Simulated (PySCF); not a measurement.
# C3H7FOSi: core binding energies at several levels of theory, part 2 of 4

PySCF 2.14.0. Atoms count from 0. The steps go on from the part before.

## 4. Core holes by ΔSCF: PBE0, X2C

The job: settings as JSON, then the geometry in Å.

```
{"job": {"kind": "xps", "xc": "PBE0"}, "charge": 0, "multiplicity": 1}
C      1.941078     0.203815     1.093671
Si     0.711739    -0.580670    -0.062511
O      0.239339     0.430527    -1.342389
C     -1.161330     0.335567    -1.054401
C     -1.166815    -0.462482     0.265154
F     -1.911586    -1.616140     0.212144
H      1.563936     1.161125     1.483015
H      2.166430    -0.461328     1.941851
H      2.885188     0.399651     0.560322
H      1.172213    -1.934159    -0.492773
H     -1.701429    -0.232271    -1.832705
H     -1.603087     1.344226    -0.983266
H     -1.501684     0.132878     1.131242
```

Level: delta-SCF UKS PBE0, pcX-2 on the ionised atom, pcseg-1 elsewhere, spin-free X2C.

The log of the run:

```text
ground state, core basis on atom 0 (C), 154 functions
  cycle   1  E = -583.22240012  |g| = 7.39e-01
  cycle   2  E = -583.06149499  |g| = 1.18e+00
  cycle   3  E = -583.32581099  |g| = 1.15e-01
  cycle   4  E = -583.32817448  |g| = 4.72e-02
  cycle   5  E = -583.32861647  |g| = 9.61e-03
  cycle   6  E = -583.32863147  |g| = 3.90e-03
  cycle   7  E = -583.32863502  |g| = 3.12e-04
  E(ground) = -583.32912362 Eh
hole in C 1s of atom 0
  cycle   1  E = -572.10674880  |g| = 1.51e+00
  cycle   2  E = -571.78971448  |g| = 1.56e+00
  cycle   3  E = -572.63673271  |g| = 2.59e-01
  cycle   4  E = -572.65797439  |g| = 1.31e-01
  cycle   5  E = -572.66464827  |g| = 3.11e-02
  cycle   6  E = -572.66498200  |g| = 1.09e-02
  cycle   7  E = -572.66503856  |g| = 1.99e-03
  cycle   8  E = -572.66504254  |g| = 7.39e-04
  cycle   9  E = -572.66504387  |g| = 3.57e-04
  E(ion) = -572.66548853 Eh   <S^2> = 0.7626   hole on atom = 1.000   binding energy = 290.172 eV
ground state, core basis on atom 1 (Si), 165 functions
  cycle   1  E = -583.40372635  |g| = 2.10e-01
  cycle   2  E = -583.40383398  |g| = 3.42e-02
  cycle   3  E = -583.40387665  |g| = 2.59e-02
  cycle   4  E = -583.40400039  |g| = 5.56e-03
  cycle   5  E = -583.40400560  |g| = 7.88e-04
  cycle   6  E = -583.40400552  |g| = 1.72e-04
  E(ground) = -583.40458642 Eh
hole in Si 1s of atom 1
  cycle   1  E = -514.52807741  |g| = 4.39e+00
  cycle   2  E = -514.86933551  |g| = 1.96e+00
  cycle   3  E = -515.36127066  |g| = 7.19e-01
  cycle   4  E = -515.56247273  |g| = 3.21e-01
  cycle   5  E = -515.59654620  |g| = 1.14e-01
  cycle   6  E = -515.60213175  |g| = 1.87e-02
  cycle   7  E = -515.60224362  |g| = 8.00e-03
  cycle   8  E = -515.60226588  |g| = 1.82e-03
  cycle   9  E = -515.60226728  |g| = 3.91e-04
  E(ion) = -515.60283088 Eh   <S^2> = 0.7519   hole on atom = 1.000   binding energy = 1844.980 eV
hole in Si 2p of atom 1
  cycle   1  E = -579.13978188  |g| = 1.23e+00
  cycle   2  E = -579.12729619  |g| = 1.00e+00
  cycle   3  E = -579.43240281  |g| = 2.72e-01
  cycle   4  E = -579.46088466  |g| = 1.05e-01
  cycle   5  E = -579.46432410  |g| = 3.82e-02
  cycle   6  E = -579.46496390  |g| = 9.16e-03
  cycle   7  E = -579.46499736  |g| = 1.60e-03
  cycle   8  E = -579.46499791  |g| = 9.40e-04
  cycle   9  E = -579.46499836  |g| = 2.52e-04
  E(ion) = -579.46555976 Eh   <S^2> = 0.7534   hole on atom = 1.002   binding energy = 107.186 eV
  2p3/2 = 106.934 eV   2p1/2 = 107.553 eV
ground state, core basis on atom 2 (O), 154 functions
  cycle   1  E = -583.36082685  |g| = 9.18e-02
  cycle   2  E = -583.36068893  |g| = 4.11e-02
  cycle   3  E = -583.36064180  |g| = 4.52e-02
  cycle   4  E = -583.36099438  |g| = 3.38e-03
  cycle   5  E = -583.36099769  |g| = 5.02e-04
  cycle   6  E = -583.36099589  |g| = 1.38e-04
  E(ground) = -583.36152366 Eh
hole in O 1s of atom 2
  cycle   1  E = -562.79651215  |g| = 2.24e+00
  cycle   2  E = -562.45827757  |g| = 2.14e+00
  cycle   3  E = -563.59182136  |g| = 3.33e-01
  cycle   4  E = -563.62125725  |g| = 1.16e-01
  cycle   5  E = -563.62642501  |g| = 3.19e-02
  cycle   6  E = -563.62674138  |g| = 8.84e-03
  cycle   7  E = -563.62677172  |g| = 2.31e-03
  cycle   8  E = -563.62677408  |g| = 6.53e-04
  cycle   9  E = -563.62677481  |g| = 3.30e-04
  E(ion) = -563.62724034 Eh   <S^2> = 0.7590   hole on atom = 1.000   binding energy = 536.997 eV
ground state, core basis on atom 3 (C), 154 functions
  cycle   1  E = -583.33253181  |g| = 8.86e-02
  cycle   2  E = -583.33106836  |g| = 1.12e-01
  cycle   3  E = -583.33329280  |g| = 1.97e-02
  cycle   4  E = -583.33336150  |g| = 3.88e-03
  cycle   5  E = -583.33336678  |g| = 4.40e-04
  E(ground) = -583.33379903 Eh
hole in C 1s of atom 3
  cycle   1  E = -572.05548694  |g| = 1.51e+00
  cycle   2  E = -571.45761586  |g| = 1.82e+00
  cycle   3  E = -572.55926110  |g| = 3.66e-01
  cycle   4  E = -572.59176631  |g| = 2.18e-01
  cycle   5  E = -572.60855251  |g| = 3.44e-02
  cycle   6  E = -572.60903617  |g| = 1.05e-02
  cycle   7  E = -572.60908481  |g| = 3.47e-03
  cycle   8  E = -572.60909321  |g| = 1.91e-03
  cycle   9  E = -572.60909650  |g| = 8.53e-04
  cycle  10  E = -572.60909703  |g| = 1.75e-04
  E(ion) = -572.60957319 Eh   <S^2> = 0.7665   hole on atom = 1.000   binding energy = 291.821 eV
ground state, core basis on atom 4 (C), 154 functions
  cycle   1  E = -583.33554753  |g| = 6.14e-02
  cycle   2  E = -583.33550911  |g| = 2.79e-02
  cycle   3  E = -583.33556138  |g| = 2.31e-02
  cycle   4  E = -583.33565962  |g| = 3.29e-03
  cycle   5  E = -583.33566062  |g| = 4.07e-04
  E(ground) = -583.33583578 Eh
hole in C 1s of atom 4
  cycle   1  E = -572.04548027  |g| = 1.52e+00
  cycle   2  E = -570.53522989  |g| = 2.25e+00
  cycle   3  E = -572.48556439  |g| = 5.37e-01
  cycle   4  E = -572.56526213  |g| = 3.45e-01
  cycle   5  E = -572.60659717  |g| = 7.25e-02
  cycle   6  E = -572.60849295  |g| = 2.35e-02
  cycle   7  E = -572.60875217  |g| = 6.60e-03
  cycle   8  E = -572.60878020  |g| = 3.84e-03
  cycle   9  E = -572.60878851  |g| = 1.34e-03
  cycle  10  E = -572.60879085  |g| = 5.73e-04
  cycle  11  E = -572.60879140  |g| = 1.50e-04
  E(ion) = -572.60898082 Eh   <S^2> = 0.7660   hole on atom = 1.000   binding energy = 291.893 eV
ground state, core basis on atom 5 (F), 154 functions
  cycle   1  E = -583.38046782  |g| = 1.12e-01
  cycle   2  E = -583.38020333  |g| = 5.70e-02
  cycle   3  E = -583.38035110  |g| = 4.96e-02
  cycle   4  E = -583.38072431  |g| = 2.25e-03
  cycle   5  E = -583.38072721  |g| = 6.17e-04
  cycle   6  E = -583.38072691  |g| = 1.66e-04
  E(ground) = -583.38108629 Eh
hole in F 1s of atom 5
  cycle   1  E = -557.06531149  |g| = 2.60e+00
  cycle   2  E = -557.01998710  |g| = 2.10e+00
  cycle   3  E = -557.90679039  |g| = 4.09e-01
  cycle   4  E = -557.92516495  |g| = 3.31e-01
  cycle   5  E = -557.96918024  |g| = 5.38e-02
  cycle   6  E = -557.97016972  |g| = 1.85e-02
  cycle   7  E = -557.97032509  |g| = 2.50e-03
  cycle   8  E = -557.97032782  |g| = 7.54e-04
  cycle   9  E = -557.97032821  |g| = 2.41e-04
  E(ion) = -557.97044703 Eh   <S^2> = 0.7556   hole on atom = 1.000   binding energy = 691.459 eV
```

Wall time 72 s (1 thread of Arm Neoverse V1, shared host); peak memory 0.65 GiB.

The holes in one table. −ε is the ground-state orbital energy:

| hole | stands for | environment | ΔSCF (eV; 2p as the shell's mean) | −ε (eV) | ⟨S²⟩ |
| --- | --- | --- | --- | --- | --- |
| C1s on C0 | C0 | methyl carbon bonded to Si | 290.17 | 278.4 | 0.763 |
| Si1s on Si1 | Si1 | silicon bonded to 2 C, O, H, in a 4-membered ring | 1844.98 | 1807.2 | 0.752 |
| Si2p on Si1 | Si1 | silicon bonded to 2 C, O, H, in a 4-membered ring | 107.14 | 100.0 | 0.753 |
| O1s on O2 | O2 | oxygen bonded to C, Si, in a 4-membered ring | 537.00 | 522.8 | 0.759 |
| C1s on C3 | C3 | sp3 CH2 bonded to O | 291.82 | 279.9 | 0.766 |
| C1s on C4 | C4 | sp3 CH bonded to F and Si | 291.89 | 280.2 | 0.766 |
| F1s on F5 | F5 | fluorine on an sp3 carbon | 691.46 | 674.3 | 0.756 |

With the spin-orbit splitting: Si1 2p3/2 106.93, 2p1/2 107.55 eV. The table gives each 2p level as the mean over the whole 2p shell (two parts 2p3/2, one part 2p1/2), which differs a little from the single hole in the log.

## 5. X-ray photoelectron lines: PBE, X2C

The job, as its differences from that of step 4:

```diff
@@ -1,2 +1,2 @@
-{"job": {"kind": "xps", "xc": "PBE0"}, "charge": 0, "multiplicity": 1}
+{"job": {"kind": "xps", "xc": "PBE"}, "charge": 0, "multiplicity": 1}
 C      1.941078     0.203815     1.093671
```

Level: delta-SCF UKS PBE, pcX-2 on the ionised atom, pcseg-1 elsewhere, spin-free X2C.

The log of the run:

```text
ground state, core basis on atom 0 (C), 154 functions
  cycle   1  E = -583.14376020  |g| = 8.47e-01
  cycle   2  E = -582.58373818  |g| = 1.84e+00
  cycle   3  E = -583.27244116  |g| = 2.89e-01
  cycle   4  E = -583.28959784  |g| = 8.83e-02
  cycle   5  E = -583.29110070  |g| = 2.49e-02
  cycle   6  E = -583.29120498  |g| = 1.19e-02
  cycle   7  E = -583.29123508  |g| = 1.44e-03
  cycle   8  E = -583.29123393  |g| = 5.60e-04
  cycle   9  E = -583.29123485  |g| = 1.74e-04
  E(ground) = -583.29185835 Eh
hole in C 1s of atom 0
  cycle   1  E = -572.08171010  |g| = 1.52e+00
  cycle   2  E = -571.00595090  |g| = 2.06e+00
  cycle   3  E = -572.54649035  |g| = 4.57e-01
  cycle   4  E = -572.56486415  |g| = 4.35e-01
  cycle   5  E = -572.63762481  |g| = 1.06e-01
  cycle   6  E = -572.64158033  |g| = 4.24e-02
  cycle   7  E = -572.64236373  |g| = 5.48e-03
  cycle   8  E = -572.64237220  |g| = 3.24e-03
  cycle   9  E = -572.64237710  |g| = 9.12e-04
  cycle  10  E = -572.64237743  |g| = 2.96e-04
  E(ion) = -572.64294437 Eh   <S^2> = 0.7604   hole on atom = 1.000   binding energy = 289.772 eV
ground state, core basis on atom 1 (Si), 165 functions
  cycle   1  E = -583.36620255  |g| = 2.69e-01
  cycle   2  E = -583.36617978  |g| = 5.35e-02
  cycle   3  E = -583.36607733  |g| = 5.09e-02
  cycle   4  E = -583.36654054  |g| = 1.55e-02
  cycle   5  E = -583.36658465  |g| = 2.71e-03
  cycle   6  E = -583.36658546  |g| = 7.52e-04
  cycle   7  E = -583.36658748  |g| = 1.78e-04
  E(ground) = -583.36733722 Eh
hole in Si 1s of atom 1
  cycle   1  E = -514.52657537  |g| = 4.42e+00
  cycle   2  E = -514.05697873  |g| = 2.57e+00
  cycle   3  E = -514.76438934  |g| = 1.30e+00
  cycle   4  E = -515.48204713  |g| = 5.91e-01
  cycle   5  E = -515.56137223  |g| = 3.25e-01
  cycle   6  E = -515.60828217  |g| = 7.81e-02
  cycle   7  E = -515.61014597  |g| = 3.54e-02
  cycle   8  E = -515.61054160  |g| = 1.08e-02
  cycle   9  E = -515.61059503  |g| = 1.91e-03
  cycle  10  E = -515.61059682  |g| = 6.87e-04
  cycle  11  E = -515.61059570  |g| = 2.19e-04
  E(ion) = -515.61132565 Eh   <S^2> = 0.7515   hole on atom = 1.000   binding energy = 1843.735 eV
hole in Si 2p of atom 1
  cycle   1  E = -579.11362260  |g| = 1.24e+00
  cycle   2  E = -578.66423783  |g| = 1.45e+00
  cycle   3  E = -579.32511065  |g| = 5.14e-01
  cycle   4  E = -579.42650945  |g| = 2.06e-01
  cycle   5  E = -579.43758369  |g| = 1.01e-01
  cycle   6  E = -579.44198342  |g| = 3.46e-02
  cycle   7  E = -579.44244131  |g| = 6.81e-03
  cycle   8  E = -579.44245702  |g| = 2.25e-03
  cycle   9  E = -579.44245981  |g| = 4.88e-04
  E(ion) = -579.44318590 Eh   <S^2> = 0.7522   hole on atom = 1.002   binding energy = 106.782 eV
  2p3/2 = 106.516 eV   2p1/2 = 107.143 eV
ground state, core basis on atom 2 (O), 154 functions
  cycle   1  E = -583.32206068  |g| = 1.15e-01
  cycle   2  E = -583.32146549  |g| = 6.62e-02
  cycle   3  E = -583.32087347  |g| = 8.93e-02
  cycle   4  E = -583.32228526  |g| = 8.84e-03
  cycle   5  E = -583.32230415  |g| = 1.25e-03
  cycle   6  E = -583.32230403  |g| = 4.74e-04
  E(ground) = -583.32298728 Eh
hole in O 1s of atom 2
  cycle   1  E = -562.76635628  |g| = 2.25e+00
  cycle   2  E = -561.52872166  |g| = 2.68e+00
  cycle   3  E = -563.43960167  |g| = 6.30e-01
  cycle   4  E = -563.51360626  |g| = 4.66e-01
  cycle   5  E = -563.59296325  |g| = 1.24e-01
  cycle   6  E = -563.59711615  |g| = 4.78e-02
  cycle   7  E = -563.59807766  |g| = 6.31e-03
  cycle   8  E = -563.59809437  |g| = 1.56e-03
  cycle   9  E = -563.59809611  |g| = 5.14e-04
  cycle  10  E = -563.59809584  |g| = 1.57e-04
  E(ion) = -563.59870655 Eh   <S^2> = 0.7572   hole on atom = 1.000   binding energy = 536.725 eV
ground state, core basis on atom 3 (C), 154 functions
  cycle   1  E = -583.29415129  |g| = 1.01e-01
  cycle   2  E = -583.29028953  |g| = 1.61e-01
  cycle   3  E = -583.29482381  |g| = 3.70e-02
  cycle   4  E = -583.29505871  |g| = 1.10e-02
  cycle   5  E = -583.29508813  |g| = 1.40e-03
  cycle   6  E = -583.29508883  |g| = 5.45e-04
  cycle   7  E = -583.29508888  |g| = 1.06e-04
  E(ground) = -583.29562391 Eh
hole in C 1s of atom 3
  cycle   1  E = -572.03248483  |g| = 1.52e+00
  cycle   2  E = -568.88052162  |g| = 2.80e+00
  cycle   3  E = -572.18916352  |g| = 9.35e-01
  cycle   4  E = -572.44798034  |g| = 6.12e-01
  cycle   5  E = -572.57586578  |g| = 1.66e-01
  cycle   6  E = -572.58479146  |g| = 7.68e-02
  cycle   7  E = -572.58735884  |g| = 1.60e-02
  cycle   8  E = -572.58744982  |g| = 6.71e-03
  cycle   9  E = -572.58746816  |g| = 1.96e-03
  cycle  10  E = -572.58746963  |g| = 4.87e-04
  E(ion) = -572.58805632 Eh   <S^2> = 0.7628   hole on atom = 1.000   binding energy = 291.368 eV
ground state, core basis on atom 4 (C), 154 functions
  cycle   1  E = -583.29711173  |g| = 7.62e-02
  cycle   2  E = -583.29680365  |g| = 4.90e-02
  cycle   3  E = -583.29686809  |g| = 4.63e-02
  cycle   4  E = -583.29725655  |g| = 6.76e-03
  cycle   5  E = -583.29726409  |g| = 1.19e-03
  cycle   6  E = -583.29726501  |g| = 4.83e-04
  E(ground) = -583.29748856 Eh
hole in C 1s of atom 4
  cycle   1  E = -572.02278207  |g| = 1.53e+00
  cycle   2  E = -568.24881739  |g| = 3.03e+00
  cycle   3  E = -572.06983406  |g| = 1.14e+00
  cycle   4  E = -572.48657089  |g| = 5.24e-01
  cycle   5  E = -572.57803333  |g| = 1.58e-01
  cycle   6  E = -572.58585334  |g| = 6.50e-02
  cycle   7  E = -572.58756773  |g| = 1.38e-02
  cycle   8  E = -572.58762400  |g| = 6.81e-03
  cycle   9  E = -572.58764584  |g| = 1.52e-03
  cycle  10  E = -572.58764699  |g| = 4.55e-04
  E(ion) = -572.58789967 Eh   <S^2> = 0.7627   hole on atom = 1.000   binding energy = 291.423 eV
ground state, core basis on atom 5 (F), 154 functions
  cycle   1  E = -583.34241957  |g| = 1.40e-01
  cycle   2  E = -583.34134558  |g| = 9.44e-02
  cycle   3  E = -583.34141092  |g| = 9.36e-02
  cycle   4  E = -583.34277198  |g| = 3.75e-03
  cycle   5  E = -583.34277637  |g| = 1.24e-03
  cycle   6  E = -583.34277728  |g| = 2.69e-04
  E(ground) = -583.34326272 Eh
hole in F 1s of atom 5
  cycle   1  E = -557.03333063  |g| = 2.61e+00
  cycle   2  E = -555.10817598  |g| = 2.88e+00
  cycle   3  E = -556.92104978  |g| = 1.45e+00
  cycle   4  E = -557.86579641  |g| = 4.82e-01
  cycle   5  E = -557.91088314  |g| = 2.74e-01
  cycle   6  E = -557.93907594  |g| = 8.06e-02
  cycle   7  E = -557.94180683  |g| = 1.18e-02
  cycle   8  E = -557.94187262  |g| = 4.34e-03
  cycle   9  E = -557.94188247  |g| = 1.13e-03
  cycle  10  E = -557.94188358  |g| = 2.07e-04
  E(ion) = -557.94202995 Eh   <S^2> = 0.7546   hole on atom = 1.000   binding energy = 691.203 eV
```

It took 34 s on 1 thread of Arm Neoverse V1, shared host; peak memory 0.59 GiB.

Binding energies by hole, beside the orbital energy of the ground state; the difference holds orbital relaxation and, for a density functional, its self-interaction error:

| hole | stands for | environment | ΔSCF (eV; 2p as the shell's mean) | −ε (eV) | ⟨S²⟩ |
| --- | --- | --- | --- | --- | --- |
| C1s on C0 | C0 | methyl carbon bonded to Si | 289.77 | 269.1 | 0.760 |
| Si1s on Si1 | Si1 | silicon bonded to 2 C, O, H, in a 4-membered ring | 1843.73 | 1783.9 | 0.751 |
| Si2p on Si1 | Si1 | silicon bonded to 2 C, O, H, in a 4-membered ring | 106.73 | 94.4 | 0.752 |
| O1s on O2 | O2 | oxygen bonded to C, Si, in a 4-membered ring | 536.73 | 510.3 | 0.757 |
| C1s on C3 | C3 | sp3 CH2 bonded to O | 291.37 | 270.6 | 0.763 |
| C1s on C4 | C4 | sp3 CH bonded to F and Si | 291.42 | 270.9 | 0.763 |
| F1s on F5 | F5 | fluorine on an sp3 carbon | 691.20 | 660.3 | 0.755 |

With the spin-orbit splitting: Si1 2p3/2 106.52, 2p1/2 107.14 eV. The table gives each 2p level as the mean over the whole 2p shell (two parts 2p3/2, one part 2p1/2), which differs a little from the single hole in the log.

(Continued in part 3 of 4.)
